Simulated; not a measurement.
# B2SO2: optical response, part 4 of 4

The task, for B2SO2: find the equilibrium cell, relax to small forces and stress and compute the optical spectrum.

DFT PBEsol, scalar-relativistic, plane waves, PAW. This is a trial structure built by rule; it need not be a known or stable form of this composition.

## 6. Dielectric function

input.yaml

```yaml
crystal:
  lattice:
    - [2.5114238925, 0.0, 0.0]
    - [-1.2557119462, 2.1749568906, 0.0]
    - [0.0, 0.0, 8.2934895429]
  atoms:
    - { symbol: B, position: [0.6666666667, 0.3333333333, 0.7751707225] }
    - { symbol: B, position: [0.3333333333, 0.6666666667, 0.2248292775] }
    - { symbol: S, position: [0.0, 0.0, 0.0] }
    - { symbol: O, position: [0.3333333333, 0.6666666667, 0.7081293459] }
    - { symbol: O, position: [0.6666666667, 0.3333333333, 0.2918706541] }
basis:
  ecutwfc: 420
kpoints:
  mp_grid: { grid: [18, 18, 6] }
hamiltonian:
  xc: pbesol
scf:
  occupations: { method: fermi_dirac, width: 0.15 }
  n_extra_bands: 20
output:
  eigenvalues: true
  optics: { e_range: [0, 14], sigma: 0.1, nscf_kmesh: { grid: [27, 27, 8] } }
checkpoint:
  read: start.run
  write: ck
  compress: false
  write_wavefunctions: false
  write_every: 100000
```

Output:

```text
Warning: checkpoint.read: basis.xc_grid differs: saved 2, current 1 (points along each axis for each point of the dense box; where the key is left out runs that use forces, runs that use the stress, dielectric runs by a finite field, finite-displacement phonons, runs of phonons.displacement_patterns under a GGA or a meta-GGA, phonons by method: dfpt, dielectric runs by the response, runs on support functions, runs on PAW files under a meta-GGA or a hybrid on one, runs at kind: all_electron or under a hybrid on a GGA, runs under a text's formulas of a gradient, and runs on PAW files that evaluate rPW86 or Becke's exchange or LYP's correlation can take a finer level, which can go by the root key accuracy; a number is taken as typed: the saved number, typed, holds this deck to the state's level, where the deck is accepted there); the SCF iterates at this deck's level from the saved density; a trajectory continued from that state goes on on another energy surface; basis.xc_grid: 2, typed and accepted, keeps it on the saved one
Warning: RAYON_NUM_THREADS=1 ignored (pool sized by the plan → 1); use --threads N
scf.n_extra_bands = 20 over 12 filled bands (N_el = 24.0): the run solves 32 bands
Engine: dft, x86_64-unknown-linux-gnu
Pseudopotentials: kind: paw
Pseudopotential: B, paw, valence charge 3, recommended cutoff 420 eV (normal), B.paw
Pseudopotential: S, paw, valence charge 6, recommended cutoff 420 eV (normal), S.paw
Pseudopotential: O, paw, valence charge 6, recommended cutoff 420 eV (normal), O.paw
Functional definition: PBEsol
  exchange = pbesol_x
  correlation = pbesol_c
Crystal: 5 atoms, lattice volume = 45.301 Å³
Basis set: ecut = 420 eV, 885 PW (Γ)
Bands: 32, of which v1, the nominal top of the filled ones, is band 12 counted from 1 (11 counted from 0)
Symmetry: 12 space group operations
Space group: P-3m1 (ITA 164), of the structure as read, at distance tolerance 3.6e-5 Å
k-points: 202 of 1944
Non-local potential: B, projectors of the file, l = 0: 2, l = 1: 2, l = 2: 1
Non-local potential: S, projectors of the file, l = 0: 2, l = 1: 2, l = 2: 2
Non-local potential: O, projectors of the file, l = 0: 2, l = 1: 2, l = 2: 1
PAW form: soft (Blöchl's): semilocal exchange-correlation on the pseudo side does not see the compensation charge
PAW frozen core: B, regenerated for the run's functional, and the local potential with it (the file was generated under x = pbe(κ = 0.804, μ = 0.2195149727645171), c = pbe(β = 0.06672455060314922))
PAW frozen core: S, regenerated for the run's functional, and the local potential with it (the file was generated under x = pbe(κ = 0.804, μ = 0.2195149727645171), c = pbe(β = 0.06672455060314922))
PAW frozen core: O, regenerated for the run's functional, and the local potential with it (the file was generated under x = pbe(κ = 0.804, μ = 0.2195149727645171), c = pbe(β = 0.06672455060314922))
PAW one-centre angular grid: B, 110 points (default); XC on 64 Gauss nodes
PAW one-centre angular grid: S, 110 points (default); XC on 64 Gauss nodes
PAW one-centre angular grid: O, 110 points (default); XC on 64 Gauss nodes
Initial density: read from a saved state, or passed on in memory by an earlier SCF of this step, an earlier step, the calling program or the single point that the run made first
Initial wavefunctions: pseudopotential atomic-orbital guess
Functional: x = pbesol(κ = 0.804, μ = 0.12345679012345678), c = pbesol(β = 0.046)
iter 1 solved again at ethr=2.70e-7 eV; its pass at ethr=3.10e-3 eV (dr2=6.47e-5 eV) is discarded
SCF iter   1: F=—  HF=-2310.386574 eV  |F-HF|=—  |Δ(HF+E_count)|=         —  Δρ=1.19e-6  dr2=1.04e-9  ethr=2.70e-7  ⟨swp⟩=3.1  Hψ=51932  notcnv=0
eigensolver tolerance schedule: the retry pair's looser diagonalisation over-reported the residual by 61990.91 of it (diagonalisation noise at an unbounded share of the residual, at the tolerance the schedule requests for it); recorded, not acted on — ethr = c·dr2/N_el stays at c = 1.0e-1
preconditioner: auto → LDOS  [metal: Δε(μ)=0.098 eV  Ē_g=23.249 eV  σ=0.150 eV  W_gap=0.16  n_scr=6 (ndim 8)  ℏωp=27.0 eV  f_vac=0.122  D(μ)=1.24/eV (n_scr^D=4)  β→1.0]
SCF iter   2: F=—  HF=-2310.386575 eV  |F-HF|=—  |Δ(HF+E_count)|=   2.21e-7  Δρ=6.38e-7  dr2=1.19e-10  ethr=4.35e-12  ⟨swp⟩=3.4  Hψ=11574  notcnv=0
SCF iter   3: F=—  HF=-2310.386575 eV  |F-HF|=—  |Δ(HF+E_count)|=  8.19e-12  Δρ=2.68e-7  dr2=2.68e-11  ethr=1.00e-12  ⟨swp⟩=2.1  Hψ=8223  notcnv=0
SCF iter   4: F=-2310.386575 eV  HF=-2310.386575 eV  |F-HF|=2.27e-12  |Δ(HF+E_count)|=  6.82e-12  Δρ=1.14e-7  dr2=3.82e-12  ethr=1.00e-12  ⟨swp⟩=5.5  Hψ=18780  notcnv=0
SCF 1 converged in 4 iterations: F = -2310.386575 eV  dr2 = 3.82e-12
NSCF: frozen V_eff on 558 k-points
Optics k sum: 0 of 558 k-points
[...]
SCF converged after 4 iterations
Free energy (F): -2310.386575 eV
Harris-Foulkes:  -2310.386575 eV  (|F-HF|=2.27e-12)
Internal energy: -2310.294760 eV  (E = F + TS)
E sigma→0 (E₀):  -2310.340667 eV
Entropy (-TS):   -0.091815 eV (-18.363 meV/atom)
Fermi energy:    11.148041 eV
--- Per-component energies (eV) ---
  E_band       = -9.980285
  E_kinetic    = 557.278446
  E_local      = -1085.529678  (includes V_loc(G=0)·N_el)
  E_nonlocal   = 147.716290
  E_hartree    = 402.071946
  E_xc         = -306.303851
  E_vxc        = -351.440354  (∫ρ·V_xc dr)
  E_paw        = -1039.928934  (= ΣΔE_a)
  E_vpaw       = -82.153865  (= ΣTr[D̂ρ^β])
  E_aug_tail   = 0.004932  (compensation charges beyond the density's cutoff)
  E_ewald      = -985.765858
  E_core_change = 0.161947  (= ΣΔE_core)
  E_smearing   = -0.091815  (= −TS)
  E_closure    = 0.000000  (closes the sum)
  Σ components = -2310.386575   (vs F -2310.386575, Δ=0.00e0)
--- Band table (eV; the first three rows and the last of 202) ---
  k-point 0: bands = ["-14.8820", "-14.7991", "-8.0226", "-1.3348", "1.5589", "3.7237", "3.7237", "3.7287", "3.7287", "5.4784", "11.1076", "14.6130", "14.6130", "14.6869", "15.0076", "16.4596", "16.4596", "16.5936", "17.3995", "17.3995", "18.5432", "22.6709", "22.9800", "22.9800", "26.0021", "28.2996", "28.2996", "29.0838", "30.8311", "31.4908", "32.8192", "32.8192"]
  k-point 1: bands = ["-14.8778", "-14.8035", "-8.0206", "-1.3684", "1.6495", "3.7241", "3.7241", "3.7283", "3.7283", "5.3642", "11.2483", "14.4877", "14.6132", "14.6132", "15.1082", "16.4582", "16.4582", "16.5927", "17.4011", "17.4011", "18.5602", "22.6494", "22.9800", "22.9800", "26.0557", "28.2977", "28.2977", "29.0458", "30.8018", "31.5234", "32.7842", "32.7842"]
  k-point 2: bands = ["-14.8672", "-14.8145", "-8.0165", "-1.4318", "1.8388", "3.7245", "3.7245", "3.7272", "3.7272", "5.1314", "11.5506", "14.1663", "14.6136", "14.6136", "15.2064", "16.4554", "16.4554", "16.5913", "17.4042", "17.4042", "18.5937", "22.6078", "22.9797", "22.9797", "26.1669", "28.2940", "28.2940", "28.9630", "30.7521", "31.5830", "32.7186", "32.7186"]
  k-point 201: bands = ["-12.2018", "-12.2018", "-2.5203", "-1.8043", "-1.7733", "-1.7733", "0.2133", "2.5004", "2.5004", "4.1680", "4.1680", "7.7001", "10.8702", "10.8702", "16.1356", "18.4054", "18.4054", "19.4041", "19.6785", "19.6785", "21.7613", "23.3914", "23.3914", "24.6028", "24.9565", "24.9565", "28.2809", "28.2809", "28.3809", "29.8555", "32.1445", "32.1445"]
```

Run time: 2.5 min. Hardware: 1 thread of an x86-64 CPU, shared host; peak memory 2.1 GiB.

The spectrum is a sum over interband transitions of independent particles, without local fields or excitons. The Drude term is undamped. The solved bands cover transitions up to 12.0 eV in what follows. From optics.tsv, light polarised along z:

```tsv
E (eV)	n	κ	reflectivity	α (10⁵ cm⁻¹)
0.4	2.13	0.10	0.13	0.04
0.8	2.69	0.11	0.21	0.09
1.2	2.78	0.12	0.22	0.15
1.6	2.83	0.13	0.23	0.21
2.0	2.87	0.15	0.24	0.31
2.4	2.92	0.18	0.24	0.43
2.8	2.98	0.18	0.25	0.51
3.2	3.11	0.21	0.27	0.67
3.6	3.28	0.31	0.29	1.14
4.0	3.36	0.45	0.30	1.81
4.4	3.52	0.58	0.32	2.60
4.8	3.70	1.05	0.36	5.12
5.2	3.32	0.92	0.32	4.87
5.6	3.92	0.66	0.36	3.76
6.0	5.22	1.80	0.50	10.95
6.4	3.61	3.08	0.53	19.98
6.8	3.53	4.05	0.62	27.91
7.2	0.94	3.31	0.74	24.14
7.6	1.49	2.57	0.54	19.80
8.0	1.33	2.48	0.54	20.12
8.4	1.72	3.31	0.62	28.16
8.8	0.22	2.57	0.89	22.92
9.2	0.26	2.00	0.81	18.64
9.6	0.35	1.72	0.71	16.69
10.0	0.25	1.47	0.73	14.92
10.4	0.26	1.18	0.65	12.45
10.8	0.43	0.83	0.37	9.08
11.2	0.79	0.71	0.15	8.08
11.6	0.92	0.87	0.17	10.22
12.0	1.17	1.08	0.20	13.08
```

## 7. Results

The summary covers parts 1 to 4. Changes of volume or cell count from the first structure of part 1.

| quantity | value |
| --- | --- |
| relaxed cell | a = 2.511 Å, b = 2.511 Å, c = 8.293 Å, α = 90.00°, β = 90.00°, γ = 120.00° |
| space group (0.01 Å) | P-3m1 (No. 164) |
| volume | 9.06 Å³/atom |
| formation energy (elements from runs with the same settings, not shown) | -0.71 eV/atom |
| highest peak of ε₂ (z) above 0.3 eV | 30.1 at 6.2 eV |
| reflectivity at 2.2 eV (z) | 0.24 |

In words: The volume changed by +45 %, so the start was far from this level's equilibrium or the structure changed its character. The shape changed too: the edges of the input's cell moved by -8.6, -8.6, +73.4 %. The final runs have no spin polarisation, so no magnetic state was tried and one may lie lower. Layers here are held mostly by dispersion, which this level lacks, so their spacing and the stiffness across them are unreliable there. In a metal such response values depend on mesh and smearing, which were not converged here.
